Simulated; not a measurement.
# LaLuF2: from a guess to a relaxed structure, part 2 of 2

Aim: relax a trial structure of LaLuF2 and see where it ends.

DFT PBE, scalar-relativistic, plane waves, PAW. The steps go on from the part before.

## Step 4: Coarse relaxation, continued

The end of the coarse run is made exact in the group found at a tolerance of 0.06 Å and reduced to its primitive cell.

input.yaml

```yaml
crystal:
  lattice:
    - [4.596576942, 0.0, 0.0]
    - [0.0, 4.596576942, 0.0]
    - [0.0, 0.0, 3.664594136]
  atoms:
    - { symbol: La, position: [0.5, 0.5, 0.5] }
    - { symbol: Lu, position: [0.0, 0.0, 0.0] }
    - { symbol: F, position: [0.5, 0.0, 0.0] }
    - { symbol: F, position: [0.0, 0.5, 0.0] }
basis:
  ecutwfc: 420
kpoints:
  mp_grid: { grid: [4, 4, 6] }
hamiltonian:
  xc: pbe
scf:
  occupations: { method: gaussian, width: 0.1 }
  lower_state_search: "off"
output:
  forces: true
  stress: true
  eigenvalues: true
relax:
  adjacent_minimum: "off"
  f_tol: 0.04
  max_steps: 70
  cell: { stress_tol: 0.4 }
```

The run is started by

```
dft run input.yaml --threads 1 --pin off --max-ram 2560MiB --backend cpu --events-out ev --progress --plain --runs-dir out
```

Standard output, cut to the lines that bear on the results:

```text
Warning: RAYON_NUM_THREADS=1 ignored (pool sized by the plan → 1); use --threads N
[...]
Pseudopotentials: kind: paw
Pseudopotential: La, paw, valence charge 11, recommended cutoff 420 eV (normal), La.paw
Pseudopotential: Lu, paw, valence charge 25, recommended cutoff 420 eV (normal), Lu.paw
Pseudopotential: F, paw, valence charge 7, recommended cutoff 420 eV (normal), F.paw
Functional definition: PBE
[...]
Crystal: 4 atoms, lattice volume = 77.427 Å³
Basis set: ecut = 420 eV, 1493 PW (Γ), exchange–correlation on 64×64×50 points (8 copies of the dense FFT grid, shifted against one another)
Bands: 30, of which v1, the nominal top of the filled ones, is band 25 counted from 1 (24 counted from 0)
Symmetry: 16 space group operations
Space group: P4/mmm (ITA 123), of the structure as read, at distance tolerance 4.3e-5 Å
k-points: 24 of 96
[...]
  atom   2  Lu     0.00000000     0.00000000     0.00000000
  atom   3  F      0.00000000    -0.00000000     0.00000000
  atom   4  F      0.00000000    -0.00000000     0.00000000
[...]
--- Stress (GPa, compression-positive) ---
        0.159375       0.000000       0.000000
        0.000000       0.159375       0.000000
        0.000000       0.000000       0.166174
  P = ⅓ Tr σ = 0.1616 GPa (1.616 kbar)
--- Band table (eV; the first three rows and the last of 24) ---
[...]
--- Relaxed structure (3 steps of the walk, 3 accepted, 1 SCFs on fresh bases) ---
  F+E_penalty+E_count = -22602.19703607 eV   max|allowed force component| = 2.426e-29 eV/Å   (the final SCF, on the basis selected at the relaxed cell)
  cell:  # Å, volume = 78.5813 Å³
    - [4.57513231033873, 0.0, 0.0]
    - [0.0, 4.57513231033873, 0.0]
    - [0.0, 0.0, 3.754151444987757]
  atoms:
    - { symbol: La, position: [0.5, 0.5, 0.49999999999999994] }
    - { symbol: Lu, position: [-1.7185227479492001e-35, 7.823370223997311e-35, 0.0] }
    - { symbol: F, position: [0.5, -2.782370163346324e-35, 0.0] }
    - { symbol: F, position: [8.690815039628812e-35, 0.5, 0.0] }
```

Wall time 29 s (1 thread of Intel Xeon at 2.70GHz, shared host); peak memory 0.43 GiB.

The steps of the relaxation:

| step | energy from step 1 (eV/cell) | largest force component (eV/Å) | pressure (GPa) | volume (Å³) |
| --- | --- | --- | --- | --- |
| 1 | 0.0000 | 0.0000 | 0.47 | 77.43 |
| 2 | -0.0003 | 0.0000 | -0.72 | 79.64 |
| 3 | -0.0047 | 0.0000 | 0.07 | 78.58 |
| 4 | -0.0085 | 0.0000 | 0.16 | 78.58 |

Step 1 is the start. Step 4 repeats the geometry before it on a plane-wave basis chosen anew for that cell, so its energy need not be comparable with the rows above.

|  | before | after | change |
| --- | --- | --- | --- |
| a (Å) | 4.597 | 4.575 | -0.5 % |
| b (Å) | 4.597 | 4.575 | -0.5 % |
| c (Å) | 3.665 | 3.754 | +2.4 % |
| volume (Å³/atom) | 19.36 | 19.65 | +1.5 % |
| shortest distance (Å) | 2.298 | 2.288 | -0.5 % |
| space group (0.01 Å) | P4/mmm | P4/mmm | same |

Forces and stress were held to the start's 16 operations: a distortion of lower symmetry was not tested.

## Step 5: Relaxation on the finer mesh

The end of the coarse run is made exact in the group found at a tolerance of 0.06 Å and reduced to its primitive cell.

input.yaml

```yaml
crystal:
  lattice:
    - [4.5751323103, 0.0, 0.0]
    - [0.0, 4.5751323103, 0.0]
    - [0.0, 0.0, 3.754151445]
  atoms:
    - { symbol: La, position: [0.5, 0.5, 0.5] }
    - { symbol: Lu, position: [0.0, 0.0, 0.0] }
    - { symbol: F, position: [0.5, 0.0, 0.0] }
    - { symbol: F, position: [0.0, 0.5, 0.0] }
basis:
  ecutwfc: 420
kpoints:
  mp_grid: { grid: [10, 10, 12] }
hamiltonian:
  xc: pbe
scf:
  occupations: { method: gaussian, width: 0.1 }
output:
  forces: true
  stress: true
  eigenvalues: true
relax:
  adjacent_minimum: "off"
  f_tol: 0.01
  max_steps: 80
  cell: { stress_tol: 0.05 }
```

The run is started by

```
dft run input.yaml --threads 1 --pin off --max-ram 2560MiB --backend cpu --events-out ev --progress --plain --runs-dir out
```

Standard output, cut to the lines that bear on the results:

```text
Warning: RAYON_NUM_THREADS=1 ignored (pool sized by the plan → 1); use --threads N
[...]
Pseudopotentials: kind: paw
Pseudopotential: La, paw, valence charge 11, recommended cutoff 420 eV (normal), La.paw
Pseudopotential: Lu, paw, valence charge 25, recommended cutoff 420 eV (normal), Lu.paw
Pseudopotential: F, paw, valence charge 7, recommended cutoff 420 eV (normal), F.paw
Functional definition: PBE
[...]
Crystal: 4 atoms, lattice volume = 78.581 Å³
Basis set: ecut = 420 eV, 1549 PW (Γ), exchange–correlation on 64×64×54 points (8 copies of the dense FFT grid, shifted against one another)
Bands: 30, of which v1, the nominal top of the filled ones, is band 25 counted from 1 (24 counted from 0)
Symmetry: 16 space group operations
Space group: P4/mmm (ITA 123), of the structure as read, at distance tolerance 4.3e-5 Å
k-points: 147 of 1200
[...]
--- Stress (GPa, compression-positive) ---
        0.019191       0.000000       0.000000
        0.000000       0.019191       0.000000
        0.000000       0.000000       0.017481
  P = ⅓ Tr σ = 0.0186 GPa (0.186 kbar)
--- Band table (eV; the first three rows and the last of 147) ---
[...]
--- Relaxed structure (3 steps of the walk, 3 accepted, 2 SCFs on fresh bases) ---
  F+E_penalty+E_count = -22602.18523896 eV   max|allowed force component| = 2.219e-30 eV/Å   (the final SCF, on the basis selected at the relaxed cell)
  cell:  # Å, volume = 78.5793 Å³
    - [4.583561398314784, -4.422924936359606e-33, -3.085761583506702e-34]
    - [-4.422924936359606e-33, 4.583561398314784, 5.657229569762287e-34]
    - [8.440132089416785e-35, 4.642072649179232e-34, 3.7402598374791407]
  atoms:
    - { symbol: La, position: [0.5, 0.5, 0.4999999999999999] }
    - { symbol: Lu, position: [-3.5791804353426716e-35, 7.926328303386197e-36, 4.809500493827396e-36] }
    - { symbol: F, position: [0.5, -3.1833778826241137e-36, 1.0691058840368783e-50] }
    - { symbol: F, position: [-1.3238381388394576e-35, 0.5, 4.809500493827389e-36] }
```

Run time: 2.7 min. Hardware: 1 thread of Intel Xeon at 2.70GHz, shared host; peak memory 0.61 GiB.

Step by step:

```csv
step,E - E(step 1) (eV/cell),largest force component (eV/Å),pressure (GPa),volume (Å³)
1,0.0000,0.0000,0.14,78.58
2,-0.0001,0.0000,0.01,78.65
3,-0.0003,0.0000,0.01,78.65
4,-0.0004,0.0000,0.02,78.58
5,-0.0003,0.0000,0.02,78.58
```

Step 1 is the start. Steps 3, 5 each repeat the geometry before them on a plane-wave basis chosen anew, so the energy can jump there without any move.

|  | before | after | change |
| --- | --- | --- | --- |
| a (Å) | 4.575 | 4.584 | +0.2 % |
| b (Å) | 4.575 | 4.584 | +0.2 % |
| c (Å) | 3.754 | 3.740 | -0.4 % |
| volume (Å³/atom) | 19.65 | 19.64 | 0.0 % |
| shortest distance (Å) | 2.288 | 2.292 | +0.2 % |
| space group (0.01 Å) | P4/mmm | P4/mmm | same |

The run keeps the 16 symmetry operations of the start, so it could not have lowered the symmetry.

## Step 6: Changed: occupations.method methfessel_paxton, occupations.width 0.01

input.yaml

```yaml
crystal:
  lattice:
    - [4.5835613983, 0.0, 0.0]
    - [0.0, 4.5835613983, 0.0]
    - [0.0, 0.0, 3.7402598375]
  atoms:
    - { symbol: La, position: [0.5, 0.5, 0.5] }
    - { symbol: Lu, position: [0.0, 0.0, 0.0] }
    - { symbol: F, position: [0.5, 0.0, 0.0] }
    - { symbol: F, position: [0.0, 0.5, 0.0] }
basis:
  ecutwfc: 420
kpoints:
  mp_grid: { grid: [10, 10, 12] }
hamiltonian:
  xc: pbe
scf:
  occupations: { method: methfessel_paxton, width: 0.01 }
output:
  forces: true
  eigenvalues: true
  stress: true
```

The run is started by

```
dft run input.yaml --threads 1 --pin off --max-ram 2560MiB --backend cpu --events-out ev --progress --plain --runs-dir out
```

Standard output, cut to the lines that bear on the results:

```text
Warning: RAYON_NUM_THREADS=1 ignored (pool sized by the plan → 1); use --threads N
[...]
Pseudopotentials: kind: paw
Pseudopotential: La, paw, valence charge 11, recommended cutoff 420 eV (normal), La.paw
Pseudopotential: Lu, paw, valence charge 25, recommended cutoff 420 eV (normal), Lu.paw
Pseudopotential: F, paw, valence charge 7, recommended cutoff 420 eV (normal), F.paw
Functional definition: PBE
[...]
Crystal: 4 atoms, lattice volume = 78.579 Å³
Basis set: ecut = 420 eV, 1549 PW (Γ), exchange–correlation on 64×64×54 points (8 copies of the dense FFT grid, shifted against one another)
Bands: 30, of which v1, the nominal top of the filled ones, is band 25 counted from 1 (24 counted from 0)
Symmetry: 16 space group operations
Space group: P4/mmm (ITA 123), of the structure as read, at distance tolerance 4.3e-5 Å
k-points: 147 of 1200
[...]
SCF converged after 9 iterations
Stability not checked: this state was not tested for a lower state beside it, because cold or Methfessel-Paxton smearing, or corrected tetrahedra, fill the levels in a way that the test cannot read (fill_not_monotonic; see scf.lower_state_search)
Free energy (F): -22602.176535 eV
[...]
E sigma→0 (E₀):  -22602.176522 eV
Entropy (-TS):   -0.000053 eV (-0.013 meV/atom)
Fermi energy:    13.100272 eV
[...]
--- Forces (eV/Å), atoms counted from 1 ---
  atom   1  La    -0.00000000    -0.00000000    -0.00000000
  atom   2  Lu     0.00000000     0.00000000     0.00000000
  atom   3  F     -0.00000000    -0.00000000    -0.00000000
  atom   4  F      0.00000000     0.00000000     0.00000000
[...]
--- Stress (GPa, compression-positive) ---
       -0.012557      -0.000000       0.000000
       -0.000000      -0.012557       0.000000
        0.000000       0.000000       0.074974
  P = ⅓ Tr σ = 0.0166 GPa (0.166 kbar)
--- Band table (eV; the first three rows and the last of 147) ---
[...]
```

It took 23 s on 1 thread of Intel Xeon at 2.70GHz, shared host; peak memory 0.58 GiB.

```
    run     ending        energy change  pressure (GPa)  gap (eV)  force (eV/Å)  cycles     time
 step 5  converged                    0             0.0      0.00          0.00       -  2.7 min
variant  converged  +0.1 meV/atom (σ→0)             0.0      0.00          0.00       9     23 s
```

Changing the smearing hardly moves the energy: +0.1 meV/atom.

## Step 7: Summary of results

The summary covers parts 1 to 2. Changes of volume or cell count from the first structure of part 1.

| quantity | value |
| --- | --- |
| symmetry at the end (tolerance 0.05 Å) | space group P4/mmm (No. 123) |
| conventional cell | a = 4.584 Å, b = 4.584 Å, c = 3.740 Å, α = 90.00°, β = 90.00°, γ = 90.00° |
| volume | 19.64 Å³/atom |
| energy over the elements (uncorrected; H, N, O, F and Cl as molecules) | -2.12 eV/atom |
| gap on the mesh | none (metal) |

In words: The space group P4/mmm (No. 123) is kept, and the volume per atom grows by 9.3 % from the first guess. It lies below the elements, which doesn't yet make it stable: competing phases were not computed in this session. No finished test with a distortion of lower symmetry is shown, so the end may be a saddle point. The runs treat La, Lu without spin-orbit coupling.
